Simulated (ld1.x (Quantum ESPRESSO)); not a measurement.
# Pseudopotential generation for cadmium: ultrasoft, PBE, part 2 of 2

Do these settings give a usable potential? It is generated, then checked for transferability, scattering, ghosts and hardness.

ld1.x (Quantum ESPRESSO) 7.5; PBE, fully relativistic. Earlier steps stand in the parts before.

### Step 3. Configuration tests

Cd.test.in reads:

```
 &input
   title='Cd', zed=48., rel=2, dft='PBE', iswitch=2,
   config='[Kr] 4d10 5s2 5p0', rel_dist='average'
 /
 &test
   file_pseudo='Cd.UPF', nconf=8,
   configts(1)='4d10 5s2 5p0',
   configts(2)='4d10 5s1 5p0',
   configts(3)='4d10 5s0 5p0',
   configts(4)='4d9 5s0 5p0',
   configts(5)='4d10 5s1 5p1',
   configts(6)='4d10 5s1.5 5p0',
   configts(7)='4d9 5s2 5p0',
   configts(8)='4d10 5s0 5p1'
 /
```

Launch:

```bash
$ ld1.x < Cd.test.in > Cd.test.out
```

Cd.test.out, the pseudopotential blocks:

```text
     ---------------------- Testing the pseudopotential ----------------------

     Cd
     dirac relativistic calculation

     atomic number is 48.00   valence charge is 12.00
     dft =PBE   lsd =0 sic =0 latt =0  beta=0.20 tr2=1.0E-14
     mesh =1239 r(mesh) =  99.86297 xmin = -7.00 dx = 0.01250

     n l  j  nl             e AE (Ry)       e PS (Ry)    De AE-PS (Ry)
     3 2 1.5 4D   1( 4.00)       -0.89317       -0.89317        0.00000
     3 2 2.5 4D   1( 6.00)       -0.84198       -0.84198        0.00000
     1 0 0.5 5S   1( 2.00)       -0.41596       -0.41596        0.00000
     2 1 0.5 5P   1( 0.00)       -0.09591       -0.09591       -0.00000
     2 1 1.5 5P   1( 0.00)       -0.08321       -0.08321        0.00000

     eps = 1.4E-15  iter =  4

     Etot =  -11192.077003 Ry,   -5596.038502 Ha, -152275.965116 eV
     Etotps =   -93.922707 Ry,     -46.961353 Ha,   -1277.883526 eV

     Ekin =      24.743609 Ry,      12.371805 Ha,     336.653957 eV
     Encl =    -225.255719 Ry,    -112.627859 Ha,   -3064.760181 eV
     Ehrt =      88.406030 Ry,      44.203015 Ha,    1202.825313 eV
     Ecxc =     -13.086849 Ry,      -6.543424 Ha,    -178.055649 eV
     Epseu=      31.270221 Ry,      15.635111 Ha,     425.453033 eV

     ---------------------- End of pseudopotential test ----------------------

     ---------------------- Testing the pseudopotential ----------------------

     Cd
     [...]
     n l  j  nl             e AE (Ry)       e PS (Ry)    De AE-PS (Ry)
     3 2 1.5 4D   1( 4.00)       -1.53848       -1.53893        0.00045
     3 2 2.5 4D   1( 6.00)       -1.48667       -1.48712        0.00044
     1 0 0.5 5S   1( 1.00)       -0.95965       -0.95793       -0.00173
     2 1 0.5 5P   1( 0.00)       -0.55886       -0.55873       -0.00013
     2 1 1.5 5P   1( 0.00)       -0.53457       -0.53455       -0.00002

     eps = 1.9E-15  iter =  8

     Etot =  -11191.395417 Ry,   -5595.697709 Ha, -152266.691665 eV
     Etotps =   -93.241781 Ry,     -46.620891 Ha,   -1268.619060 eV
     dEtot_ae =       0.681586 Ry
     dEtot_ps =       0.680926 Ry,   Delta E=       0.000660 Ry

     [...]
     ---------------------- End of pseudopotential test ----------------------

     ---------------------- Testing the pseudopotential ----------------------

     Cd
     [...]
     n l  j  nl             e AE (Ry)       e PS (Ry)    De AE-PS (Ry)
     3 2 1.5 4D   1( 4.00)       -2.26891       -2.26830       -0.00061
     3 2 2.5 4D   1( 6.00)       -2.21622       -2.21558       -0.00063
     1 0 0.5 5S   1( 0.00)       -1.56637       -1.55959       -0.00678  !
     2 1 0.5 5P   1( 0.00)       -1.09708       -1.09541       -0.00168
     2 1 1.5 5P   1( 0.00)       -1.06164       -1.06024       -0.00140

     eps = 3.4E-15  iter =  7

     Etot =  -11190.136600 Ry,   -5595.068300 Ha, -152249.564590 eV
     Etotps =   -91.986890 Ry,     -45.993445 Ha,   -1251.545401 eV
     dEtot_ae =       1.940403 Ry
     dEtot_ps =       1.935816 Ry,   Delta E=       0.004586 Ry

     [...]
     ---------------------- End of pseudopotential test ----------------------

     ---------------------- Testing the pseudopotential ----------------------

     Cd
     [...]
     n l  j  nl             e AE (Ry)       e PS (Ry)    De AE-PS (Ry)
     3 2 1.5 4D   1( 3.60)       -3.40125       -3.39616       -0.00508  !
     3 2 2.5 4D   1( 5.40)       -3.34442       -3.33950       -0.00492
     1 0 0.5 5S   1( 0.00)       -2.37079       -2.36113       -0.00966  !
     2 1 0.5 5P   1( 0.00)       -1.81378       -1.80112       -0.01266  !
     2 1 1.5 5P   1( 0.00)       -1.76325       -1.74224       -0.02101  !

     eps = 3.3E-16  iter = 11

     Etot =  -11187.343141 Ry,   -5593.671571 Ha, -152211.557640 eV
     Etotps =   -89.196029 Ry,     -44.598015 Ha,   -1213.573802 eV
     dEtot_ae =       4.733862 Ry
     dEtot_ps =       4.726678 Ry,   Delta E=       0.007185 Ry

     [...]
     ---------------------- End of pseudopotential test ----------------------

     ---------------------- Testing the pseudopotential ----------------------

     Cd
     [...]
     n l  j  nl             e AE (Ry)       e PS (Ry)    De AE-PS (Ry)
     3 2 1.5 4D   1( 4.00)       -1.03481       -1.03737        0.00256
     3 2 2.5 4D   1( 6.00)       -0.98323       -0.98568        0.00245
     1 0 0.5 5S   1( 1.00)       -0.50894       -0.50805       -0.00089
     2 1 0.5 5P   1( 0.33)       -0.16345       -0.16317       -0.00028
     2 1 1.5 5P   1( 0.67)       -0.14769       -0.14747       -0.00022

     eps = 1.4E-15  iter =  9

     Etot =  -11191.734573 Ry,   -5595.867287 Ha, -152271.306121 eV
     Etotps =   -93.580593 Ry,     -46.790297 Ha,   -1273.228833 eV
     dEtot_ae =       0.342430 Ry
     dEtot_ps =       0.342114 Ry,   Delta E=       0.000316 Ry

     [...]
     ---------------------- End of pseudopotential test ----------------------

     ---------------------- Testing the pseudopotential ----------------------

     Cd
     [...]
     n l  j  nl             e AE (Ry)       e PS (Ry)    De AE-PS (Ry)
     3 2 1.5 4D   1( 4.00)       -1.20344       -1.20377        0.00033
     3 2 2.5 4D   1( 6.00)       -1.15198       -1.15231        0.00033
     1 0 0.5 5S   1( 1.50)       -0.67850       -0.67794       -0.00056
     2 1 0.5 5P   1( 0.00)       -0.31490       -0.31490       -0.00000
     2 1 1.5 5P   1( 0.00)       -0.29611       -0.29613        0.00002

     eps = 9.1E-15  iter =  9

     Etot =  -11191.804249 Ry,   -5595.902125 Ha, -152272.254108 eV
     Etotps =   -93.650071 Ry,     -46.825035 Ha,   -1274.174122 eV
     dEtot_ae =       0.272754 Ry
     dEtot_ps =       0.272636 Ry,   Delta E=       0.000118 Ry

     [...]
     ---------------------- End of pseudopotential test ----------------------

     ---------------------- Testing the pseudopotential ----------------------

     Cd
     [...]
     n l  j  nl             e AE (Ry)       e PS (Ry)    De AE-PS (Ry)
     3 2 1.5 4D   1( 3.60)       -1.83881       -1.83536       -0.00345
     3 2 2.5 4D   1( 5.40)       -1.78383       -1.78059       -0.00324
     1 0 0.5 5S   1( 2.00)       -1.07205       -1.07300        0.00095
     2 1 0.5 5P   1( 0.00)       -0.63355       -0.62989       -0.00365
     2 1 1.5 5P   1( 0.00)       -0.60430       -0.59972       -0.00458

     eps = 3.5E-15  iter = 12

     Etot =  -11190.755848 Ry,   -5595.377924 Ha, -152257.989884 eV
     Etotps =   -92.603018 Ry,     -46.301509 Ha,   -1259.928240 eV
     dEtot_ae =       1.321155 Ry
     dEtot_ps =       1.319689 Ry,   Delta E=       0.001466 Ry

     [...]
     ---------------------- End of pseudopotential test ----------------------

     ---------------------- Testing the pseudopotential ----------------------

     Cd
     [...]
     n l  j  nl             e AE (Ry)       e PS (Ry)    De AE-PS (Ry)
     3 2 1.5 4D   1( 4.00)       -1.65344       -1.65792        0.00448
     3 2 2.5 4D   1( 6.00)       -1.60125       -1.60550        0.00425
     1 0 0.5 5S   1( 0.00)       -1.03349       -1.02953       -0.00396
     2 1 0.5 5P   1( 0.33)       -0.61962       -0.61767       -0.00195
     2 1 1.5 5P   1( 0.67)       -0.59355       -0.59167       -0.00188

     eps = 9.2E-15  iter = 10

     Etot =  -11190.971434 Ry,   -5595.485717 Ha, -152260.923080 eV
     Etotps =   -92.819691 Ry,     -46.409845 Ha,   -1262.876229 eV
     dEtot_ae =       1.105569 Ry
     dEtot_ps =       1.103016 Ry,   Delta E=       0.002553 Ry

     [...]
     ---------------------- End of pseudopotential test ----------------------
```

The tests as a table, with energies relative to 4d10 5s2 5p0.

```csv
valence configuration,charge,ΔE all-electron (eV),error AE − PS (meV)
4d10 5s1 5p0,+1,9.273,+9.0
4d10 5s0 5p0,+2,26.401,+62
4d9 5s0 5p0,+3,64.407,+98
4d10 5s1 5p1,0,4.659,+4.3
4d10 5s1.5 5p0,+0.5,3.711,+1.6
4d9 5s2 5p0,+1,17.975,+20
4d10 5s0 5p1,+1,15.042,+35
```

### Step 4. Does it scatter like the atom?

Taken from the files of the generation run. The phase is arctan(r·u′/u) with u = r·R, unwrapped, with energies in Ry. A pole is an energy at which the radial function vanishes at the test radius. The pseudo phase is shifted by a multiple of π to meet the all-electron one at the reference energy. Levels narrower than the energy grid can be missing from the poles. Where the grid stepped over a known ghost or core level, its pole and its step of π were put in at the level's energy. The last column is the largest difference on the grid between −1 and +1 Ry.

```tsv
channel	radius (bohr)	reference (Ry)	poles AE	poles PS	window around the reference with phases within 0.05 rad (Ry)	largest difference near zero (rad)
s	3.85	-0.42	-0.09, 3.22	-1.47, -0.09, 3.21	above -1.5	0.000
p1/2	3.85	-0.10	0.54, 3.96	0.52, 3.92	below 1.4	0.014
p3/2	3.85	-0.08	0.61, 4.10	0.59, 4.05	below 1.4	0.014
d3/2	3.85	-0.89	-0.88, 1.80	-0.88, 1.79	below 3.0	0.001
d5/2	3.85	-0.84	-0.82, 1.82	-0.82, 1.81	below 3.0	0.001
```

Phases (rad) along the scan:

```csv
E (Ry),p1/2 AE,p1/2 PS,d3/2 AE,d3/2 PS
-3.00,1.415,1.414,1.423,1.423
-2.52,1.399,1.398,1.410,1.410
-2.04,1.377,1.376,1.393,1.393
-1.56,1.344,1.343,1.368,1.368
-1.08,1.284,1.282,1.313,1.313
-0.60,1.124,1.122,-1.833,-1.833
-0.12,-0.205,-0.206,-1.959,-1.959
0.36,-1.480,-1.486,-2.378,-2.378
0.84,-1.671,-1.685,-4.088,-4.089
1.32,-1.834,-1.877,-4.572,-4.573
1.80,-2.336,-2.662,-4.713,-4.715
2.28,-4.136,-4.280,-4.806,-4.812
2.76,-4.518,-4.548,-4.928,-4.951
3.24,-4.630,-4.641,-5.328,-5.576
3.72,-4.689,-4.695,-7.245,-7.461
4.20,-4.733,-4.736,-7.656,-7.718
4.68,-4.775,-4.776,-7.763,-7.804
```

### Step 5. Plane-wave convergence, by spherical Bessel functions

This step uses the generator's waves and projectors in a separate script. Basis: spherical Bessel functions vanishing at 20 bohr, q² up to the cutoff; potential fixed at the reference.

All-electron valence levels (Ry): 5s -0.4160, 5p1/2 -0.0959, 5p3/2 -0.0832, 4d3/2 -0.8932, 4d5/2 -0.8420. The lowest levels of each channel (Ry) by cutoff; the last column sums, over occupied levels, occupation times the distance from the level at 400 Ry. A positive value at high cutoff is not a bound level.

| cutoff (Ry) | s #1 | s #2 | p1/2 #1 | p3/2 #1 | d3/2 #1 | d5/2 #1 | f #1 | Σ f·Δε (mRy) |
| --- | --- | --- | --- | --- | --- | --- | --- | --- |
| 8 | -0.4152 | 0.0050 | -0.0959 | -0.0832 | -0.5788 | -0.5208 | 0.1127 | 3186.6 |
| 10 | -0.4158 | 0.0049 | -0.0959 | -0.0832 | -0.7235 | -0.6667 | 0.1127 | 1730.6 |
| 12 | -0.4160 | 0.0049 | -0.0959 | -0.0832 | -0.8087 | -0.7541 | 0.1127 | 865.4 |
| 18 | -0.8664 | -0.4159 | -0.0959 | -0.0832 | -0.8834 | -0.8319 | 0.1127 | 99.6 |
| 21 | -1.1304 | -0.4159 | -0.0959 | -0.0832 | -0.8901 | -0.8388 | 0.1127 | 31.6 |
| 25 | -1.2909 | -0.4159 | -0.0959 | -0.0832 | -0.8923 | -0.8411 | 0.1127 | 9.0 |
| 30 | -1.4084 | -0.4159 | -0.0959 | -0.0832 | -0.8927 | -0.8415 | 0.1127 | 5.0 |
| 40 | -1.4635 | -0.4160 | -0.0959 | -0.0832 | -0.8931 | -0.8419 | 0.1127 | 1.0 |
| 45 | -1.4666 | -0.4160 | -0.0959 | -0.0832 | -0.8931 | -0.8419 | 0.1127 | 0.6 |
| 50 | -1.4686 | -0.4160 | -0.0959 | -0.0832 | -0.8931 | -0.8419 | 0.1127 | 0.6 |
| 400 | -1.4695 | -0.4160 | -0.0959 | -0.0832 | -0.8932 | -0.8420 | 0.1127 | 0.0 |

The sum stays within 10 mRy from 25 Ry and within 1 mRy from 40 Ry. The sum leaves out empty levels, which can need more. Ghost test: ghost state, bound below the all-electron valence or empty levels of the same l: s at -20.0 eV.

### Step 6. Outcome

The summary covers parts 1 to 2.

```
                                                quantity                     value
               cutoffs for 10 and 1 mRy, occupied levels           25 Ry and 40 Ry
                                            bound ghosts            s at -19.99 eV
                            largest test error (AE − PS)  +98 meV, for 4d9 5s0 5p0
largest phase difference near zero energy, channels read                 0.014 rad
         lowest eigenvalue of the overlap (Bessel basis)              0.116 (p3/2)
               density cutoff estimated by the generator                    145 Ry
```

What this shows: A bound ghost (s) makes it unfit for use: electrons can fall into a state that the atom doesn't have. The worst unpolarised test, 4d9 5s0 5p0, is off by 98 meV on 64.4 eV; by total energies transferability rates as fair. That test lies far up in energy; among those under 40 eV, nearer to bonding, the largest error is 62 meV. By its cutoff, 25 Ry for the looser tolerance, it is soft on the atom at that tolerance. The slowest occupied level is 4d: taken alone it needs 25 Ry to come within 1 mRy, against 8 Ry for 5s. Near zero energy the phases of the channels with partial waves agree within 0.014 rad. The pseudo curves have a pole with no partner nearby in the atom's: s at -1.47 Ry. All of this concerns the isolated atom, not yet a solid.

Time and hardware: the calculation behind this needed 1.9 s (wall time) on one thread (processor not recorded).
